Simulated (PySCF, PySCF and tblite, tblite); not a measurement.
# C₄H₉BBrN: a scan of ring puckering, part 2 of 4

PySCF and tblite. Atoms count from 0.

### Step 8. Shieldings, coordinate held at -22.9: PBE/pcSseg-1

Job settings and geometry (Å):

```
{"job": {"kind": "nmr", "xc": "PBE", "basis": "pcSseg-1", "every": 1, "pop": false}, "charge": 0, "multiplicity": 1}
N      2.574073    -0.969326     0.244954
B      1.584632    -0.013590     0.107473
Br     2.143668     1.784062    -0.168259
C      0.043646    -0.357294     0.174199
C     -0.857193     0.436529     1.155489
C     -1.978467     0.372364     0.113983
C     -0.895733     0.165676    -0.949847
H      2.388008    -1.946190     0.396173
H      3.560463    -0.762843     0.209663
H     -0.132965    -1.427625     0.313826
H     -1.042466    -0.022228     2.125856
H     -0.500122     1.454385     1.301033
H     -2.599556    -0.512047     0.238963
H     -2.615556     1.249331     0.012971
H     -1.113232    -0.525969    -1.762480
H     -0.547007     1.110252    -1.362922
```

What it wrote:

```text
coarse grid: 60600 points
cycle   1  E = -2810.5438082013  dE = -5.280e-01  |g| = 1.038e+00  |ddm| = 3.687e+00
cycle   2  E = -2810.3558692514  dE =  1.879e-01  |g| = 1.193e+00  |ddm| = 1.606e+00
cycle   3  E = -2810.6311266237  dE = -2.753e-01  |g| = 3.512e-01  |ddm| = 1.360e+00
cycle   4  E = -2810.6610564119  dE = -2.993e-02  |g| = 6.139e-02  |ddm| = 3.719e-01
cycle   5  E = -2810.6616083544  dE = -5.519e-04  |g| = 4.376e-02  |ddm| = 9.056e-02
cycle   6  E = -2810.6620417388  dE = -4.334e-04  |g| = 4.386e-03  |ddm| = 3.403e-02
cycle   7  E = -2810.6620456573  dE = -3.918e-06  |g| = 2.603e-03  |ddm| = 7.640e-03
final grid: 128456 points
cycle   8  E = -2810.6620657040  dE =  3.700e-06  |g| = 4.769e-03  |ddm| = 6.687e-03
cycle   9  E = -2810.6620510958  dE =  1.461e-05  |g| = 9.112e-03  |ddm| = 1.171e-02
cycle  10  E = -2810.6620709690  dE = -1.987e-05  |g| = 6.650e-04  |ddm| = 7.635e-03
cycle  11  E = -2810.6620710644  dE = -9.547e-08  |g| = 9.281e-05  |ddm| = 6.002e-04
cycle  12  E = -2810.6620710665  dE = -2.015e-09  |g| = 1.060e-05  |ddm| = 9.085e-05
cycle  13  E = -2810.6620710665  dE = -2.547e-11  |g| = 2.989e-06  |ddm| = 1.161e-05
converged SCF energy = -2810.6620710665

GIAO shielding tensors (ppm)
atom      isotropic    diamagn.    paramagn.     s11        s22        s33       span
  0 N      151.166     312.924    -161.758     71.228    178.912    203.358    132.130
  1 B       53.973     192.197    -138.223     26.596     47.160     88.164     61.568
  2 Br    2471.727    3125.232    -653.505   2059.005   2651.776   2704.400    645.394
  3 C      146.731     249.734    -103.004    123.341    153.032    163.819     40.478
  4 C      151.931     248.415     -96.484    136.124    150.870    168.800     32.677
  5 C      155.476     251.596     -96.120    140.124    160.845    165.458     25.334
  6 C      151.574     247.640     -96.066    135.984    150.101    168.637     32.653
  7 H       27.591      30.697      -3.106     22.011     25.030     35.733     13.722
  8 H       27.543      28.483      -0.940     21.279     25.776     35.574     14.295
  9 H       29.580      33.769      -4.189     26.402     30.177     32.160      5.758
 10 H       29.785      30.400      -0.615     26.159     26.772     36.424     10.265
 11 H       29.263      31.301      -2.039     25.590     30.894     31.304      5.715
 12 H       29.474      30.924      -1.451     26.876     27.187     34.359      7.483
 13 H       29.735      29.787      -0.052     25.414     26.900     36.891     11.477
 14 H       29.771      30.621      -0.850     26.126     26.804     36.382     10.255
 15 H       29.228      31.343      -2.114     25.512     30.770     31.403      5.891
```

Run time: 39 s. Hardware: 1 thread of Intel Xeon at 2.80GHz, shared host; peak memory 0.87 GiB.

Key values: HOMO -6.53 eV, LUMO -0.54 eV; dipole 2.60 D.

### Step 9. Shieldings, coordinate held at 8: PBE/pcSseg-1

Job settings and geometry (Å):

```
{"job": {"kind": "nmr", "xc": "PBE", "basis": "pcSseg-1", "every": 1, "pop": false}, "charge": 0, "multiplicity": 1}
N      2.616004    -0.698115     0.207565
B      1.473098     0.070984     0.095844
Br     1.699927     1.937859    -0.180679
C      0.017712    -0.543696     0.194707
C     -0.921685     0.152101     1.217186
C     -1.753345     0.732778     0.065838
C     -0.961107    -0.120527    -0.933764
H      2.604105    -1.692887     0.356075
H      3.550607    -0.324052     0.150479
H      0.052928    -1.628373     0.331899
H     -1.468309    -0.553752     1.839419
H     -0.448394     0.889340     1.864847
H     -2.822241     0.533448     0.111009
H     -1.599869     1.801097    -0.073078
H     -1.526283    -0.956630    -1.341304
H     -0.514891     0.430770    -1.760873
```

What it wrote:

```text
coarse grid: 60600 points
cycle   1  E = -2810.5411487922  dE = -5.364e-01  |g| = 1.040e+00  |ddm| = 3.752e+00
cycle   2  E = -2810.3490765820  dE =  1.921e-01  |g| = 1.202e+00  |ddm| = 1.621e+00
cycle   3  E = -2810.6299446455  dE = -2.809e-01  |g| = 3.509e-01  |ddm| = 1.363e+00
cycle   4  E = -2810.6598804601  dE = -2.994e-02  |g| = 5.808e-02  |ddm| = 3.649e-01
cycle   5  E = -2810.6603519796  dE = -4.715e-04  |g| = 4.217e-02  |ddm| = 8.899e-02
cycle   6  E = -2810.6607586298  dE = -4.067e-04  |g| = 4.299e-03  |ddm| = 3.382e-02
cycle   7  E = -2810.6607620654  dE = -3.436e-06  |g| = 2.772e-03  |ddm| = 7.325e-03
final grid: 128456 points
cycle   8  E = -2810.6608131988  dE =  4.741e-06  |g| = 5.239e-03  |ddm| = 7.646e-03
cycle   9  E = -2810.6607946313  dE =  1.857e-05  |g| = 1.017e-02  |ddm| = 1.303e-02
cycle  10  E = -2810.6608197894  dE = -2.516e-05  |g| = 7.001e-04  |ddm| = 8.452e-03
cycle  11  E = -2810.6608199006  dE = -1.112e-07  |g| = 6.859e-05  |ddm| = 6.359e-04
cycle  12  E = -2810.6608199018  dE = -1.102e-09  |g| = 1.196e-05  |ddm| = 7.619e-05
cycle  13  E = -2810.6608199018  dE = -2.865e-11  |g| = 2.548e-06  |ddm| = 1.209e-05
converged SCF energy = -2810.6608199018

GIAO shielding tensors (ppm)
atom      isotropic    diamagn.    paramagn.     s11        s22        s33       span
  0 N      151.291     313.119    -161.827     73.858    177.447    202.568    128.710
  1 B       52.868     192.949    -140.080     22.998     45.869     89.738     66.741
  2 Br    2507.624    3125.497    -617.873   2117.385   2632.500   2772.987    655.602
  3 C      154.030     249.559     -95.529    144.815    153.130    164.144     19.329
  4 C      156.682     248.814     -92.132    145.636    147.856    176.555     30.919
  5 C      161.396     250.021     -88.625    147.334    159.821    177.032     29.698
  6 C      156.617     248.012     -91.395    145.248    148.319    176.283     31.034
  7 H       27.647      30.539      -2.892     21.966     24.996     35.978     14.012
  8 H       27.620      28.793      -1.173     21.525     25.857     35.476     13.951
  9 H       29.501      33.239      -3.738     25.357     29.393     33.755      8.398
 10 H       29.237      30.498      -1.260     26.144     26.864     34.703      8.559
 11 H       29.479      30.657      -1.178     25.334     29.416     33.687      8.354
 12 H       29.560      29.486       0.074     26.135     26.487     36.059      9.925
 13 H       29.072      30.498      -1.426     25.250     28.992     32.973      7.723
 14 H       29.238      30.604      -1.366     26.180     26.823     34.712      8.532
 15 H       29.437      30.841      -1.404     25.209     29.546     33.556      8.347
```

Run time: 39 s. Hardware: 1 thread of Intel Xeon at 2.80GHz, shared host; peak memory 0.87 GiB.

This run: HOMO -6.47 eV, LUMO -0.45 eV; dipole 2.60 D.

### Step 10. Shieldings, coordinate held at 34.1: PBE/pcSseg-1

Job settings and geometry (Å):

```
{"job": {"kind": "nmr", "xc": "PBE", "basis": "pcSseg-1", "every": 1, "pop": false}, "charge": 0, "multiplicity": 1}
N      2.596490    -0.530636     0.186317
B      1.435794     0.218425     0.088918
Br     1.694550     2.083145    -0.191233
C      0.047075    -0.527496     0.213702
C     -1.043965    -0.022769     1.185841
C     -1.514465     0.876582     0.040970
C     -1.087331    -0.271378    -0.870889
H      2.605030    -1.525860     0.333896
H      3.523536    -0.139956     0.117926
H      0.262537    -1.599099     0.339534
H     -1.764211    -0.800272     1.420662
H     -0.710349     0.458215     2.109112
H     -2.570614     1.156151     0.026770
H     -0.915175     1.767938    -0.078302
H     -1.801998    -1.086044    -0.885124
H     -0.766354    -0.032384    -1.885639
```

What it wrote:

```text
coarse grid: 60600 points
cycle   1  E = -2810.5327350369  dE = -5.131e-01  |g| = 1.037e+00  |ddm| = 3.678e+00
cycle   2  E = -2810.3379197799  dE =  1.948e-01  |g| = 1.206e+00  |ddm| = 1.600e+00
cycle   3  E = -2810.6169378943  dE = -2.790e-01  |g| = 3.594e-01  |ddm| = 1.355e+00
cycle   4  E = -2810.6481484963  dE = -3.121e-02  |g| = 6.210e-02  |ddm| = 3.748e-01
cycle   5  E = -2810.6487235225  dE = -5.750e-04  |g| = 4.393e-02  |ddm| = 9.500e-02
cycle   6  E = -2810.6491676420  dE = -4.441e-04  |g| = 4.523e-03  |ddm| = 3.630e-02
cycle   7  E = -2810.6491712722  dE = -3.630e-06  |g| = 3.031e-03  |ddm| = 7.674e-03
final grid: 128456 points
cycle   8  E = -2810.6492058962  dE =  6.219e-06  |g| = 5.923e-03  |ddm| = 8.239e-03
cycle   9  E = -2810.6491800003  dE =  2.590e-05  |g| = 1.188e-02  |ddm| = 1.477e-02
cycle  10  E = -2810.6492143383  dE = -3.434e-05  |g| = 7.669e-04  |ddm| = 9.703e-03
cycle  11  E = -2810.6492144733  dE = -1.349e-07  |g| = 7.828e-05  |ddm| = 7.355e-04
cycle  12  E = -2810.6492144747  dE = -1.426e-09  |g| = 1.471e-05  |ddm| = 8.528e-05
cycle  13  E = -2810.6492144747  dE = -5.275e-11  |g| = 2.861e-06  |ddm| = 1.385e-05
converged SCF energy = -2810.6492144747

GIAO shielding tensors (ppm)
atom      isotropic    diamagn.    paramagn.     s11        s22        s33       span
  0 N      143.962     313.371    -169.410     61.454    170.454    199.977    138.523
  1 B       54.466     190.932    -136.466     22.949     44.810     95.637     72.688
  2 Br    2438.446    3125.233    -686.787   2052.278   2531.836   2731.224    678.946
  3 C      146.273     248.459    -102.185    135.346    147.980    155.494     20.148
  4 C      149.091     249.476    -100.385    134.596    155.947    156.729     22.132
  5 C      156.335     249.000     -92.665    135.125    165.902    167.976     32.850
  6 C      145.967     249.035    -103.068    130.652    151.783    155.467     24.815
  7 H       27.529      30.781      -3.251     22.171     25.025     35.392     13.221
  8 H       27.543      28.950      -1.407     21.723     25.730     35.176     13.452
  9 H       29.623      33.355      -3.732     24.107     29.683     35.079     10.972
 10 H       29.549      31.343      -1.795     26.859     27.139     34.647      7.788
 11 H       29.606      30.415      -0.809     24.993     28.041     35.784     10.791
 12 H       29.990      29.567       0.423     25.281     26.857     37.830     12.549
 13 H       28.125      31.084      -2.959     21.251     28.413     34.711     13.460
 14 H       29.538      31.506      -1.967     26.939     27.171     34.505      7.566
 15 H       29.536      30.756      -1.220     24.963     28.084     35.560     10.597
```

It took 39 s on 1 thread of Intel Xeon at 2.80GHz, shared host; peak memory 0.87 GiB.

Key values: HOMO -6.46 eV, LUMO -0.61 eV; dipole 2.51 D.

### Step 11. Shieldings, coordinate held at -29.2: PBE/pcSseg-1

Job settings and geometry (Å):

```
{"job": {"kind": "nmr", "xc": "PBE", "basis": "pcSseg-1", "every": 1, "pop": false}, "charge": 0, "multiplicity": 1}
N      2.554904    -1.015957     0.244716
B      1.591599    -0.033165     0.111089
Br     2.198506     1.749956    -0.159838
C      0.042955    -0.334982     0.178571
C     -0.850823     0.494227     1.133450
C     -1.985391     0.296408     0.125102
C     -0.893348     0.226427    -0.944228
H      2.343364    -1.988235     0.392626
H      3.546050    -0.834707     0.206508
H     -0.172585    -1.396755     0.316759
H     -0.988386     0.105444     2.142793
H     -0.533264     1.532901     1.183554
H     -2.484848    -0.659824     0.258594
H     -2.729402     1.087999     0.036674
H     -1.062133    -0.413290    -1.809921
H     -0.578942     1.213898    -1.271280
```

What it wrote:

```text
coarse grid: 60600 points
cycle   1  E = -2810.5422092382  dE = -5.207e-01  |g| = 1.036e+00  |ddm| = 3.672e+00
cycle   2  E = -2810.3556025995  dE =  1.866e-01  |g| = 1.190e+00  |ddm| = 1.593e+00
cycle   3  E = -2810.6284090063  dE = -2.728e-01  |g| = 3.520e-01  |ddm| = 1.351e+00
cycle   4  E = -2810.6584410451  dE = -3.003e-02  |g| = 6.116e-02  |ddm| = 3.724e-01
cycle   5  E = -2810.6589863137  dE = -5.453e-04  |g| = 4.365e-02  |ddm| = 9.014e-02
cycle   6  E = -2810.6594181249  dE = -4.318e-04  |g| = 4.326e-03  |ddm| = 3.397e-02
cycle   7  E = -2810.6594219748  dE = -3.850e-06  |g| = 2.541e-03  |ddm| = 7.508e-03
final grid: 128456 points
cycle   8  E = -2810.6595114373  dE =  3.462e-06  |g| = 4.628e-03  |ddm| = 6.510e-03
cycle   9  E = -2810.6594977114  dE =  1.373e-05  |g| = 8.840e-03  |ddm| = 1.138e-02
cycle  10  E = -2810.6595163721  dE = -1.866e-05  |g| = 6.448e-04  |ddm| = 7.423e-03
cycle  11  E = -2810.6595164615  dE = -8.942e-08  |g| = 9.579e-05  |ddm| = 5.851e-04
cycle  12  E = -2810.6595164637  dE = -2.153e-09  |g| = 1.014e-05  |ddm| = 9.108e-05
cycle  13  E = -2810.6595164637  dE = -2.547e-11  |g| = 3.196e-06  |ddm| = 1.198e-05
converged SCF energy = -2810.6595164637

GIAO shielding tensors (ppm)
atom      isotropic    diamagn.    paramagn.     s11        s22        s33       span
  0 N      151.460     312.960    -161.500     71.248    179.486    203.646    132.398
  1 B       54.470     192.054    -137.585     26.759     47.646     89.004     62.245
  2 Br    2464.082    3125.202    -661.120   2046.949   2642.748   2702.547    655.597
  3 C      142.766     249.894    -107.129    116.828    144.810    166.659     49.831
  4 C      149.884     248.449     -98.565    132.830    152.012    164.808     31.978
  5 C      152.632     251.907     -99.275    136.490    158.766    162.640     26.150
  6 C      148.606     247.781     -99.175    131.498    150.139    164.181     32.683
  7 H       27.573      30.714      -3.141     22.032     25.021     35.666     13.634
  8 H       27.550      28.457      -0.907     21.298     25.780     35.572     14.275
  9 H       29.822      33.997      -4.175     26.439     30.820     32.206      5.767
 10 H       29.825      30.430      -0.604     26.023     26.655     36.798     10.775
 11 H       29.381      31.430      -2.048     25.806     30.867     31.470      5.664
 12 H       29.640      31.279      -1.638     26.712     27.792     34.416      7.704
 13 H       29.750      29.846      -0.097     25.154     26.742     37.354     12.200
 14 H       29.790      30.702      -0.912     25.988     26.709     36.672     10.684
 15 H       29.362      31.501      -2.139     25.779     30.796     31.511      5.732
```

Run time: 39 s. Hardware: 1 thread of Intel Xeon at 2.80GHz, shared host; peak memory 0.87 GiB.

This run: HOMO -6.51 eV, LUMO -0.53 eV; dipole 2.59 D.

### Step 12. Shieldings, coordinate held at -15.8: PBE/pcSseg-1

Job settings and geometry (Å):

```
{"job": {"kind": "nmr", "xc": "PBE", "basis": "pcSseg-1", "every": 1, "pop": false}, "charge": 0, "multiplicity": 1}
N      2.594151    -0.914250     0.242109
B      1.570280     0.004215     0.103221
Br     2.067399     1.819014    -0.175447
C      0.041238    -0.393026     0.175812
C     -0.866846     0.369912     1.177269
C     -1.956860     0.459598     0.102526
C     -0.905678     0.095439    -0.952897
H      2.447893    -1.897717     0.394359
H      3.571370    -0.668519     0.202266
H     -0.088417    -1.470328     0.317145
H     -1.120173    -0.163617     2.091991
H     -0.466297     1.348452     1.439191
H     -2.719038    -0.309305     0.215829
H     -2.442646     1.426280    -0.012949
H     -1.188395    -0.652086    -1.692397
H     -0.519708     0.974268    -1.467826
```

What it wrote:

```text
coarse grid: 60600 points
cycle   1  E = -2810.5434939875  dE = -5.365e-01  |g| = 1.039e+00  |ddm| = 3.714e+00
cycle   2  E = -2810.3551006864  dE =  1.884e-01  |g| = 1.194e+00  |ddm| = 1.615e+00
cycle   3  E = -2810.6313790458  dE = -2.763e-01  |g| = 3.511e-01  |ddm| = 1.365e+00
cycle   4  E = -2810.6613061812  dE = -2.993e-02  |g| = 6.122e-02  |ddm| = 3.706e-01
cycle   5  E = -2810.6618499471  dE = -5.438e-04  |g| = 4.377e-02  |ddm| = 9.047e-02
cycle   6  E = -2810.6622835952  dE = -4.336e-04  |g| = 4.380e-03  |ddm| = 3.405e-02
cycle   7  E = -2810.6622874641  dE = -3.869e-06  |g| = 2.638e-03  |ddm| = 7.686e-03
final grid: 128456 points
cycle   8  E = -2810.6622376038  dE =  3.836e-06  |g| = 4.824e-03  |ddm| = 7.201e-03
cycle   9  E = -2810.6622226523  dE =  1.495e-05  |g| = 9.211e-03  |ddm| = 1.192e-02
cycle  10  E = -2810.6622430241  dE = -2.037e-05  |g| = 6.766e-04  |ddm| = 7.744e-03
cycle  11  E = -2810.6622431240  dE = -9.987e-08  |g| = 8.995e-05  |ddm| = 6.160e-04
cycle  12  E = -2810.6622431259  dE = -1.897e-09  |g| = 1.123e-05  |ddm| = 9.266e-05
cycle  13  E = -2810.6622431259  dE = -3.683e-11  |g| = 2.906e-06  |ddm| = 1.181e-05
converged SCF energy = -2810.6622431259

GIAO shielding tensors (ppm)
atom      isotropic    diamagn.    paramagn.     s11        s22        s33       span
  0 N      150.895     312.895    -161.999     71.530    178.153    203.003    131.472
  1 B       53.486     192.362    -138.876     25.958     46.940     87.560     61.602
  2 Br    2481.284    3125.301    -644.017   2077.778   2652.754   2713.320    635.543
  3 C      150.368     249.575     -99.208    129.850    160.112    161.141     31.292
  4 C      154.168     248.433     -94.264    139.591    149.670    173.244     33.653
  5 C      158.490     251.153     -92.663    144.042    159.525    171.904     27.861
  6 C      154.178     247.656     -93.478    139.924    149.474    173.136     33.211
  7 H       27.611      30.644      -3.033     22.007     24.992     35.835     13.828
  8 H       27.548      28.551      -1.004     21.254     25.847     35.541     14.287
  9 H       29.390      33.547      -4.157     26.227     29.689     32.255      6.028
 10 H       29.671      30.343      -0.672     26.252     26.816     35.943      9.691
 11 H       29.202      31.145      -1.943     25.495     30.971     31.140      5.645
 12 H       29.357      30.466      -1.110     26.705     26.894     34.472      7.767
 13 H       29.651      29.746      -0.095     25.652     27.071     36.231     10.579
 14 H       29.671      30.542      -0.871     26.244     26.820     35.948      9.704
 15 H       29.160      31.206      -2.046     25.396     30.956     31.128      5.732
```

Run time: 40 s. Hardware: 1 thread of Intel Xeon at 2.80GHz, shared host; peak memory 0.87 GiB.

In short: HOMO -6.54 eV, LUMO -0.53 eV; dipole 2.61 D.

### Step 13. Shieldings, coordinate held at -0: PBE/pcSseg-1

Job settings and geometry (Å):

```
{"job": {"kind": "nmr", "xc": "PBE", "basis": "pcSseg-1", "every": 1, "pop": false}, "charge": 0, "multiplicity": 1}
N      2.616709    -0.772613     0.222333
B      1.513245     0.050676     0.099438
Br     1.831194     1.904038    -0.180985
C      0.028782    -0.491365     0.187567
C     -0.898844     0.222156     1.209491
C     -1.842301     0.648555     0.076210
C     -0.936238    -0.051010    -0.946266
H      2.555274    -1.765277     0.373102
H      3.569047    -0.445116     0.171567
H      0.010129    -1.576344     0.325240
H     -1.342210    -0.445092     1.946404
H     -0.433317     1.055262     1.735232
H     -2.846489     0.234414     0.145398
H     -1.916280     1.725753    -0.057683
H     -1.402918    -0.879501    -1.475420
H     -0.493590     0.620952    -1.680555
```

What it wrote:

```text
coarse grid: 60600 points
cycle   1  E = -2810.5410292882  dE = -5.415e-01  |g| = 1.040e+00  |ddm| = 3.771e+00
cycle   2  E = -2810.3507033336  dE =  1.903e-01  |g| = 1.198e+00  |ddm| = 1.623e+00
cycle   3  E = -2810.6298015754  dE = -2.791e-01  |g| = 3.508e-01  |ddm| = 1.367e+00
cycle   4  E = -2810.6597005979  dE = -2.990e-02  |g| = 5.923e-02  |ddm| = 3.654e-01
cycle   5  E = -2810.6601914526  dE = -4.909e-04  |g| = 4.293e-02  |ddm| = 8.921e-02
cycle   6  E = -2810.6606106755  dE = -4.192e-04  |g| = 4.295e-03  |ddm| = 3.380e-02
cycle   7  E = -2810.6606142160  dE = -3.540e-06  |g| = 2.714e-03  |ddm| = 7.456e-03
final grid: 128456 points
cycle   8  E = -2810.6606838829  dE =  4.363e-06  |g| = 5.059e-03  |ddm| = 7.136e-03
cycle   9  E = -2810.6606670334  dE =  1.685e-05  |g| = 9.727e-03  |ddm| = 1.256e-02
cycle  10  E = -2810.6606899682  dE = -2.293e-05  |g| = 6.877e-04  |ddm| = 8.139e-03
cycle  11  E = -2810.6606900738  dE = -1.056e-07  |g| = 7.510e-05  |ddm| = 6.172e-04
cycle  12  E = -2810.6606900751  dE = -1.319e-09  |g| = 1.110e-05  |ddm| = 8.238e-05
cycle  13  E = -2810.6606900752  dE = -3.820e-11  |g| = 2.540e-06  |ddm| = 1.184e-05
converged SCF energy = -2810.6606900752

GIAO shielding tensors (ppm)
atom      isotropic    diamagn.    paramagn.     s11        s22        s33       span
  0 N      151.109     313.065    -161.956     73.219    177.468    202.639    129.421
  1 B       52.892     192.821    -139.929     24.265     46.080     88.332     64.066
  2 Br    2502.801    3125.452    -622.650   2114.906   2647.206   2746.291    631.385
  3 C      154.316     249.612     -95.297    141.517    155.781    165.649     24.133
  4 C      157.127     248.825     -91.698    145.152    148.191    178.039     32.887
  5 C      162.064     250.344     -88.280    149.007    158.753    178.432     29.425
  6 C      157.137     248.032     -90.895    145.147    148.414    177.851     32.704
  7 H       27.645      30.594      -2.949     21.965     25.021     35.948     13.982
  8 H       27.606      28.719      -1.113     21.433     25.849     35.538     14.105
  9 H       29.374      33.330      -3.955     25.645     29.379     33.100      7.455
 10 H       29.343      30.362      -1.019     26.255     26.783     34.991      8.735
 11 H       29.333      30.839      -1.506     25.431     29.951     32.617      7.186
 12 H       29.416      29.644      -0.228     26.369     26.488     35.390      9.022
 13 H       29.326      30.075      -0.749     25.808     27.870     34.299      8.491
 14 H       29.350      30.531      -1.181     26.294     26.752     35.003      8.709
 15 H       29.298      30.988      -1.691     25.301     30.107     32.484      7.184
```

It took 39 s on 1 thread of Intel Xeon at 2.80GHz, shared host; peak memory 0.87 GiB.

This run: HOMO -6.52 eV, LUMO -0.48 eV; dipole 2.62 D.

(Continued in part 3 of 4.)
